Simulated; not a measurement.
# ReSe3: a trial structure relaxed, part 2 of 2

Where does this trial cell of ReSe3 go when cell and atoms are let free?

DFT PBE, scalar-relativistic, plane waves, PAW. The steps go on from the part before.

## 4. Final relaxation

The end of the coarse run is made exact in the group found at a tolerance of 0.06 Å and reduced to its primitive cell.

input.yaml

```yaml
crystal:
  lattice:
    - [-2.6614646522, 2.6614646522, 2.6614646522]
    - [2.6614646522, -2.6614646522, 2.6614646522]
    - [2.6614646522, 2.6614646522, -2.6614646522]
  atoms:
    - { symbol: Re, position: [0.0, 0.0, 0.0], spin: 1.01 }
    - { symbol: Se, position: [0.0, 0.5, 0.5] }
    - { symbol: Se, position: [0.5, 0.0, 0.5] }
    - { symbol: Se, position: [0.5, 0.5, 0.0] }
basis:
  ecutwfc: 420
kpoints:
  mp_grid: { grid: [12, 12, 12] }
hamiltonian:
  xc: pbe
scf:
  occupations: { method: gaussian, width: 0.1 }
output:
  forces: true
  stress: true
  eigenvalues: true
  populations: true
magnetization:
  spin_polarized: true
relax:
  adjacent_minimum: "off"
  f_tol: 0.01
  max_steps: 80
  cell: { stress_tol: 0.05 }
```

Command:

```sh
> dft run input.yaml --threads 1 --pin off --max-ram 2048MiB --backend cpu --events-out ev --progress --plain --runs-dir out
```

Output:

```text
Warning: RAYON_NUM_THREADS=1 ignored (pool sized by the plan → 1); use --threads N
Engine: dft, x86_64-unknown-linux-gnu
Pseudopotentials: kind: paw
Pseudopotential: Re, paw, valence charge 15, recommended cutoff 420 eV (normal), Re.paw
Pseudopotential: Se, paw, valence charge 16, recommended cutoff 420 eV (normal), Se.paw
Functional definition: PBE
  parameter kappa = 0.804
  parameter beta = 0.06672455060314922
  exchange = pbe_x(kappa = kappa, mu = beta*pi^2/3)
  correlation = pbe_c(beta = beta)
Crystal: 4 atoms, lattice volume = 75.409 Å³
Basis set: ecut = 420 eV, 1481 PW (Γ), exchange–correlation on 64×64×64 points (8 copies of the dense FFT grid, shifted against one another)
Bands: 39, of which v1, the nominal top of the filled ones, is band 32 counted from 1 (31 counted from 0)
Symmetry: 48 space group operations
Space group: Im-3m (ITA 229), of the structure as read, at distance tolerance 4.2e-5 Å
Magnetic group: BNS 229.140 (UNI 1642), of the structure as read, at distance tolerance 4.2e-5 Å
k-points: 72 of 1728
Non-local potential: Re, projectors of the file, l = 0: 3, l = 1: 2, l = 2: 2, l = 3: 1
Non-local potential: Se, projectors of the file, l = 0: 2, l = 1: 2, l = 2: 3, l = 3: 1
PAW form: soft (Blöchl's): semilocal exchange-correlation on the pseudo side does not see the compensation charge
PAW one-centre angular grid: Re, 590 points (default); XC on 64 Gauss nodes
PAW one-centre angular grid: Se, 590 points (default); XC on 64 Gauss nodes
Initial density: superposition of atomic densities (chi_scale 0.1, normalization cell, long waves kept (reshape's long-wave potential 0.00 eV rms))
Starting moments: Σ|m| = 1.01 μB on 1 of 4 sites
Initial wavefunctions: pseudopotential atomic-orbital guess
Functional: x = pbe(κ = 0.804, μ = 0.2195149727645171), c = pbe(β = 0.06672455060314922)
SCF iter   1: F=—  HF=-27272.357882 eV  |F-HF|=—  |Δ(HF+E_count)|=         —  Δρ=3.33e-2 (↑3.00e-2 ↓3.33e-2)  dr2=6.34e0  dr2_m=4.10e-3  M=0.869 μB ∫|m|=0.928 μB  β_m=0.30  ethr=3.10e-3  ⟨swp⟩=5.4  Hψ=18749  notcnv=0  defer=1
Mixer restart at iter 1: flushing history
preconditioner: auto → Kerker (q_TF=auto, 2.648 Å⁻¹)  [metal: Δε(μ)=0.010 eV  Ē_g=9.362 eV  σ=0.100 eV  W_gap=0.06  n_scr=18 (ndim 8)  ℏωp=21.4 eV  f_vac=0.000  D(μ)=3.83/eV (n_scr^D=42)]
spin=Collinear: Kerker preconditioning applied to the charge; magnetization (m = ρ↑ − ρ↓) channel mixes plain (no charge-response kernel on spin).
SCF iter   2: F=—  HF=-27272.753725 eV  |F-HF|=—  |Δ(HF+E_count)|=   3.96e-1  Δρ=2.50e-2 (↑2.22e-2 ↓2.50e-2)  dr2=3.65e0  dr2_m=2.91e-3  M=0.871 μB ∫|m|=0.933 μB  β_m=0.65  ethr=3.10e-3  ⟨swp⟩=2.0  Hψ=7478  notcnv=0  defer=293
SCF iter   3: F=—  HF=-27272.232553 eV  |F-HF|=—  |Δ(HF+E_count)|=   5.21e-1  Δρ=7.05e-3 (↑7.05e-3 ↓5.60e-3)  dr2=9.88e-2  dr2_m=1.28e-3  M=0.816 μB ∫|m|=0.902 μB  β_m=0.72  ethr=3.10e-3  ⟨swp⟩=3.0  Hψ=8373  notcnv=0  defer=293
SCF iter   4: F=—  HF=-27272.453924 eV  |F-HF|=—  |Δ(HF+E_count)|=         —  Δρ=6.28e-3 (↑6.28e-3 ↓2.58e-3)  dr2=4.58e-2  dr2_m=6.85e-3  M=0.660 μB ∫|m|=0.738 μB  β_m=0.72  ethr=1.57e-4  ⟨swp⟩=2.2  Hψ=10465  notcnv=0  defer=304
Mixer restart at iter 4: flushing history
SCF iter   5: F=—  HF=-27272.481730 eV  |F-HF|=—  |Δ(HF+E_count)|=   2.78e-2  Δρ=3.82e-3 (↑3.82e-3 ↓1.73e-3)  dr2=1.08e-2  dr2_m=3.83e-3  M=0.580 μB ∫|m|=0.649 μB  β_m=0.86  ethr=7.27e-5  ⟨swp⟩=2.6  Hψ=10178  notcnv=0  defer=304
SCF iter   6: F=—  HF=-27272.482903 eV  |F-HF|=—  |Δ(HF+E_count)|=   1.17e-3  Δρ=1.68e-3 (↑1.49e-3 ↓1.68e-3)  dr2=3.92e-4  dr2_m=1.55e-3  M=0.471 μB ∫|m|=0.528 μB  β_m=0.82  ethr=1.71e-5  ⟨swp⟩=2.0  Hψ=10195  notcnv=0  defer=301
SCF iter   7: F=—  HF=-27272.483200 eV  |F-HF|=—  |Δ(HF+E_count)|=   2.98e-4  Δρ=1.62e-3 (↑9.36e-4 ↓1.62e-3)  dr2=1.27e-3  dr2_m=1.06e-3  M=0.409 μB ∫|m|=0.459 μB  β_m=0.91  ethr=6.22e-7  ⟨swp⟩=2.0  Hψ=10589  notcnv=0  defer=297
SCF iter   8: F=—  HF=-27272.483671 eV  |F-HF|=—  |Δ(HF+E_count)|=   4.71e-4  Δρ=1.05e-3 (↑1.05e-3 ↓9.33e-4)  dr2=4.47e-5  dr2_m=6.58e-4  M=0.361 μB ∫|m|=0.406 μB  β_m=0.96  ethr=6.22e-7  ⟨swp⟩=2.5  Hψ=10995  notcnv=0  defer=297
SCF iter   9: F=—  HF=-27272.484136 eV  |F-HF|=—  |Δ(HF+E_count)|=   4.65e-4  Δρ=7.03e-4 (↑7.03e-4 ↓5.12e-4)  dr2=6.39e-5  dr2_m=2.49e-4  M=0.275 μB ∫|m|=0.308 μB  β_m=0.89  ethr=7.10e-8  ⟨swp⟩=3.0  Hψ=10818  notcnv=0  defer=297
SCF iter  10: F=—  HF=-27272.484376 eV  |F-HF|=—  |Δ(HF+E_count)|=   2.39e-4  Δρ=2.70e-4 (↑2.70e-4 ↓2.50e-4)  dr2=4.19e-6  dr2_m=4.59e-5  M=0.177 μB ∫|m|=0.198 μB  β_m=0.99  ethr=7.10e-8  ⟨swp⟩=2.9  Hψ=11017  notcnv=0  defer=296
SCF iter  11: F=—  HF=-27272.484489 eV  |F-HF|=—  |Δ(HF+E_count)|=   1.13e-4  Δρ=8.56e-5 (↑7.38e-5 ↓8.56e-5)  dr2=7.34e-7  dr2_m=4.28e-6  M=0.076 μB ∫|m|=0.085 μB  β_m=0.99  ethr=6.64e-9  ⟨swp⟩=3.0  Hψ=14943  notcnv=0  defer=296
SCF iter  12: F=—  HF=-27272.484502 eV  |F-HF|=—  |Δ(HF+E_count)|=   1.35e-5  Δρ=5.75e-5 (↑4.12e-5 ↓5.75e-5)  dr2=5.99e-7  dr2_m=1.48e-6  M=0.045 μB ∫|m|=0.051 μB  β_m=1.00  ethr=1.16e-9  ⟨swp⟩=3.0  Hψ=12551  notcnv=0  defer=297
SCF iter  13: F=—  HF=-27272.484507 eV  |F-HF|=—  |Δ(HF+E_count)|=   4.37e-6  Δρ=3.18e-5 (↑2.87e-5 ↓3.18e-5)  dr2=7.28e-7  dr2_m=4.26e-7  M=-0.027 μB ∫|m|=0.030 μB  β_m=1.00  ethr=9.52e-10  ⟨swp⟩=3.9  Hψ=15114  notcnv=0  defer=297
SCF iter  14: F=—  HF=-27272.484505 eV  |F-HF|=—  |Δ(HF+E_count)|=   1.39e-6  Δρ=3.66e-5 (↑2.98e-5 ↓3.66e-5)  dr2=5.93e-8  dr2_m=7.35e-7  M=-0.035 μB ∫|m|=0.039 μB  β_m=0.99  ethr=9.52e-10  ⟨swp⟩=2.2  Hψ=10273  notcnv=0  defer=297
SCF iter  15: F=—  HF=-27272.484509 eV  |F-HF|=—  |Δ(HF+E_count)|=   3.60e-6  Δρ=1.57e-5 (↑1.25e-5 ↓1.57e-5)  dr2=7.00e-8  dr2_m=7.78e-8  M=-0.011 μB ∫|m|=0.013 μB  β_m=1.00  ethr=9.42e-11  ⟨swp⟩=3.9  Hψ=15137  notcnv=0  defer=297
SCF iter  16: F=—  HF=-27272.484509 eV  |F-HF|=—  |Δ(HF+E_count)|=   4.58e-7  Δρ=2.23e-6 (↑1.78e-6 ↓2.23e-6)  dr2=3.42e-9  dr2_m=4.68e-10  M=-0.001 μB ∫|m|=0.001 μB  β_m=1.00  ethr=9.42e-11  ⟨swp⟩=3.0  Hψ=13665  notcnv=0  defer=297
SCF iter  17: F=—  HF=-27272.484509 eV  |F-HF|=—  |Δ(HF+E_count)|=   1.39e-9  Δρ=1.20e-6 (↑7.05e-7 ↓1.20e-6)  dr2=7.90e-10  dr2_m=1.23e-10  M=0.001 μB ∫|m|=0.001 μB  β_m=1.00  ethr=5.44e-12  ⟨swp⟩=6.7  Hψ=23551  notcnv=0
SCF iter  18: F=—  HF=-27272.484509 eV  |F-HF|=—  |Δ(HF+E_count)|=   3.69e-9  Δρ=5.28e-7 (↑3.21e-7 ↓5.28e-7)  dr2=1.20e-10  dr2_m=6.35e-11  M=0.000 μB ∫|m|=0.000 μB  β_m=1.00  ethr=1.25e-12  ⟨swp⟩=3.3  Hψ=15396  notcnv=0
SCF iter  19: F=-27272.484509 eV  HF=-27272.484509 eV  |F-HF|=3.64e-12  |Δ(HF+E_count)|=  4.69e-10  Δρ=1.34e-7 (↑6.54e-8 ↓1.34e-7)  dr2=1.05e-11  dr2_m=3.25e-12  M=0.000 μB ∫|m|=0.000 μB  ethr=1.00e-12  ⟨swp⟩=1.0  Hψ=16432  notcnv=0
WARN: the starting moments were not kept: the SCF closed with an absolute magnetisation of 2.1e-4 μB, where they sum to 1.01 μB in size (1 site). That is at most 0.1 of that sum. Measured as dr2_m measures the in/out step, that magnetisation stands 8.9e-9 eV from none, at or under the dr2_threshold of 1.0e-7 eV: it is no larger than a step whose dr2_m would equal this threshold. The system may hold no moment; this SCF shows only that its start led to no more than that. To try another start: raise the starting moments (crystal.atoms[].spin, magnetization.per_species, magnetization.initial_magnetization, or on a non-collinear deck that types none of these the spinor_matrix: blocks that start its atoms; where the total moment is fixed, keep their sum and leave initial_magnetization as it is; typed ones take the place of any that the run laid by itself, positive ones on a crystal's lanthanoids without a Hubbard term where scf.initial_density.shell_occupations: [] is typed) or, if the notice of its spin-set hold's release reads "site moments contracting" or "site moments show no strong build", lengthen the hold (scf.mixing.spin_hold: { on: { confirm: 4 } }). Each may lead to a state that holds a moment. A second SCF, from the converged charge density, with the starting moments and any scf.initial_density.shell_occupations laid on it anew, would have followed, and was not run: the deck does not ask for one (magnetization.retry_lost_moments is false, the default). To let it run, set magnetization.retry_lost_moments: true and run the deck again, where that key's refused combinations let it; where memory then withholds it, that run's warning says so.
SCF 1 converged in 19 iterations: F = -27272.484509 eV  dr2 = 1.05e-11
relax step   1: F+E_penalty+E_count = -27272.48450936 eV  Δ(F+E_penalty+E_count) = +0.000e0 eV  max|allowed force component| = 6.535e-30 eV/Å  Δτ_max = 0.0000 Å  P = -1.091 GPa  Ω = 75.409 Å³  (19 SCF iters, dr2 threshold 1.00e-7 eV, accepted)
[... 19 lines left out ...]
relax step   2: F+E_penalty+E_count = -27272.48633741 eV  Δ(F+E_penalty+E_count) = -1.828e-3 eV  max|allowed force component| = 5.321e-29 eV/Å  Δτ_max = 0.0000 Å  P = +0.719 GPa  Ω = 74.177 Å³  energy of the carried Pulay correction = +2.868e-4 eV  (10 SCF iters, dr2 threshold 4.00e-7 eV, accepted)
[... 16 lines left out ...]
relax step   3: F+E_penalty+E_count = -27272.48728449 eV  Δ(F+E_penalty+E_count) = -9.471e-4 eV  max|allowed force component| = 3.947e-30 eV/Å  Δτ_max = 0.0000 Å  P = -0.014 GPa  Ω = 74.661 Å³  energy of the carried Pulay correction = +1.734e-4 eV  (10 SCF iters, dr2 threshold 4.00e-7 eV, accepted)
[... 15 lines left out ...]
relax step   4: F+E_penalty+E_count = -27272.48711248 eV  Δ(F+E_penalty+E_count) = +1.720e-4 eV  max|allowed force component| = 6.101e-30 eV/Å  Δτ_max = 0.0000 Å  P = -0.013 GPa  Ω = 74.661 Å³  stress off target by 1.31e-2 GPa  SCF on the basis re-selected at this cell (its energy is not comparable with the rows above)  (9 SCF iters)
basis re-selected at this cell: Δ(F+E_penalty+E_count) = +1.720e-4 eV, ΔP = +0.001 GPa vs the last step (what re-selecting the basis moved, of the pressure what is left beyond the Pulay correction that the steps carried, after the strain that the cell walked since its last selection, with what the two solves' SCF thresholds leave and, on support functions, any second-order correction that the steps lacked; it is no measure of the basis error at this ecutwfc). This SCF's stress stands 1.31e-2 GPa from its target on what of the cell is left free (relax.cell.stress_tol is 5.00e-2 GPa) and its largest allowed force component is 6.10e-30 eV/Å (relax.f_tol is 1.00e-2 eV/Å): within both
SCF converged after 9 iterations
Magnetization: 0.0000 μB (31.5000 up, 31.5000 down)
Absolute magnetization: 0.0000 μB (∫|ρ↑−ρ↓|, with the PAW one-centre terms)
Spin contamination: 0.0000 ħ² per cell (⟨S²⟩ above its minimum at these occupations)
Per-site moments (μB) at R_I (Å): [(9.295511723822351e-7, 1.0942147539207623), (-2.141143535659176e-9, 1.0942147539207623), (-2.1411434007786852e-9, 1.0942147539207623), (-2.1411434718505476e-9, 1.0942147539207623)]
Free energy (F): -27272.487112 eV
Harris-Foulkes:  -27272.487112 eV  (|F-HF|=1.46e-11)
Internal energy: -27272.466135 eV  (E = F + TS)
E sigma→0 (E₀):  -27272.476624 eV
Entropy (-TS):   -0.020977 eV (-5.244 meV/atom)
Fermi energy:    14.469474 eV
--- Per-component energies (eV) ---
  E_band       = -1117.833370
  E_kinetic    = 894.346027
  E_local      = -7171.112497  (includes V_loc(G=0)·N_el)
  E_nonlocal   = -1727.956918
  E_hartree    = 3488.537761
  E_xc         = -713.922001
  E_vxc        = -595.789583  (∫ρ·V_xc dr)
  E_paw        = -14398.009266  (= ΣΔE_a)
  E_vpaw       = 505.605955  (= ΣTr[D̂ρ^β])
  E_aug_tail   = -0.001893  (compensation charges beyond the density's cutoff)
  E_ewald      = -7644.347347
  E_smearing   = -0.020977  (= −TS)
  E_closure    = -0.000000  (closes the sum)
  Σ components = -27272.487112   (vs F -27272.487112, Δ=0.00e0)
--- Forces (eV/Å), atoms counted from 1 ---
  atom   1  Re    -0.00000000     0.00000000     0.00000000
  atom   2  Se    -0.00000000    -0.00000000    -0.00000000
  atom   3  Se     0.00000000    -0.00000000     0.00000000
  atom   4  Se     0.00000000    -0.00000000     0.00000000
  max |Σ_I F_I| component: 7.15e-30 eV/Å
--- Stress (GPa, compression-positive) ---
       -0.013112       0.000000       0.000000
       -0.000000      -0.013112      -0.000000
        0.000000       0.000000      -0.013112
  P = ⅓ Tr σ = -0.0131 GPa (-0.131 kbar)
--- Band table (eV; the first three rows and the last of 144) ---
  k-point 0 ↑: bands = ["-65.1441", "-34.5529", "-34.5529", "-34.5325", "-34.5325", "-34.5325", "-34.4940", "-34.4561", "-34.4561", "-34.4561", "-34.4550", "-34.4550", "-34.4550", "-34.4511", "-34.4305", "-34.4305", "-27.0833", "-27.0833", "-27.0833", "-2.5559", "2.1237", "2.1237", "8.2212", "8.2212", "8.2212", "10.9835", "10.9835", "10.9835", "12.4885", "12.4885", "12.4885", "14.2546", "14.2546", "15.0011", "17.7914", "17.7914", "17.7914", "20.6903", "20.6903"]
[... 3 lines left out ...]
--- Relaxed structure (3 steps of the walk, 3 accepted, 1 SCFs on fresh bases) ---
  F+E_penalty+E_count = -27272.48711248 eV   max|allowed force component| = 6.101e-30 eV/Å   (the final SCF, on the basis selected at the relaxed cell)
  cell:  # Å, volume = 74.6613 Å³
    - [-2.6526418276866965, 2.6526418276866965, 2.6526418276866965]
    - [2.6526418276866965, -2.6526418276866965, 2.6526418276866965]
    - [2.6526418276866965, 2.6526418276866965, -2.6526418276866965]
  atoms:
    - { symbol: Re, position: [1.5075736765436845e-36, -5.04094948126966e-36, -4.1929392882135806e-36] }
    - { symbol: Se, position: [1.5887635096180394e-35, 0.5, 0.5] }
    - { symbol: Se, position: [0.5, -2.8825456703486564e-36, 0.5] }
    - { symbol: Se, position: [0.5, 0.5, 2.9909810927358415e-35] }
--- Löwdin populations: 4 sites ---
  site symbol       q [e]    m [muB]
     0     Re     14.8480     0.0000
     1     Se     15.9482    -0.0000
     2     Se     15.9482    -0.0000
     3     Se     15.9482    -0.0000
  spilling = 0.004879 (of n_electrons = 63.000000)
```

It took 69 s on 1 thread of Intel Xeon 6975P-C (Granite Rapids), shared host; peak memory 0.66 GiB.

Step by step:

| step | energy from step 1 (eV/cell) | largest force component (eV/Å) | pressure (GPa) | volume (Å³) |
| --- | --- | --- | --- | --- |
| 1 | 0.0000 | 0.0000 | -1.09 | 75.41 |
| 2 | -0.0018 | 0.0000 | 0.72 | 74.18 |
| 3 | -0.0028 | 0.0000 | -0.01 | 74.66 |
| 4 | -0.0026 | 0.0000 | -0.01 | 74.66 |

Step 1 is the start. Step 4 repeats the geometry before it on a plane-wave basis chosen anew for that cell, so its energy need not be comparable with the rows above.

Lengths and angles in the start's conventional setting:

|  | before | after | change |
| --- | --- | --- | --- |
| a (Å) | 5.323 | 5.305 | -0.3 % |
| b (Å) | 5.323 | 5.305 | -0.3 % |
| c (Å) | 5.323 | 5.305 | -0.3 % |
| volume (Å³/atom) | 18.85 | 18.67 | -1.0 % |
| shortest distance (Å) | 2.661 | 2.653 | -0.3 % |
| space group (0.01 Å) | Im-3m | Im-3m | same |

The run keeps the 48 symmetry operations of the start, so it could not have lowered the symmetry.

Site by site:

| atom | Löwdin electrons |
| --- | --- |
| Re1 | 14.85 |
| Se2 | 15.95 |
| Se3 | 15.95 |
| Se4 | 15.95 |

The Löwdin counts miss 0.31 of the 63 electrons, which the atomic orbitals do not span, so they are no charges.

## 5. Outcome

What follows sums up all 2 parts. Changes of volume or cell count from the first structure of part 1.

| quantity | value |
| --- | --- |
| symmetry at the end (tolerance 0.05 Å) | space group Im-3m (No. 229) |
| conventional cell | a = 5.305 Å, b = 5.305 Å, c = 5.305 Å, α = 90.00°, β = 90.00°, γ = 90.00° |
| volume | 18.67 Å³/atom |
| energy over the elements | +0.71 eV/atom |
| gap on the mesh | none (metal) |

What this shows: The space group Im-3m (No. 229) is kept, and the volume per atom shrinks by 35.0 % from the first guess. With a positive formation energy it can't be a ground state. No finished test with a distortion of lower symmetry is shown, so the end may be a saddle point. The runs treat Re without spin-orbit coupling. Other magnetic orders were not searched.
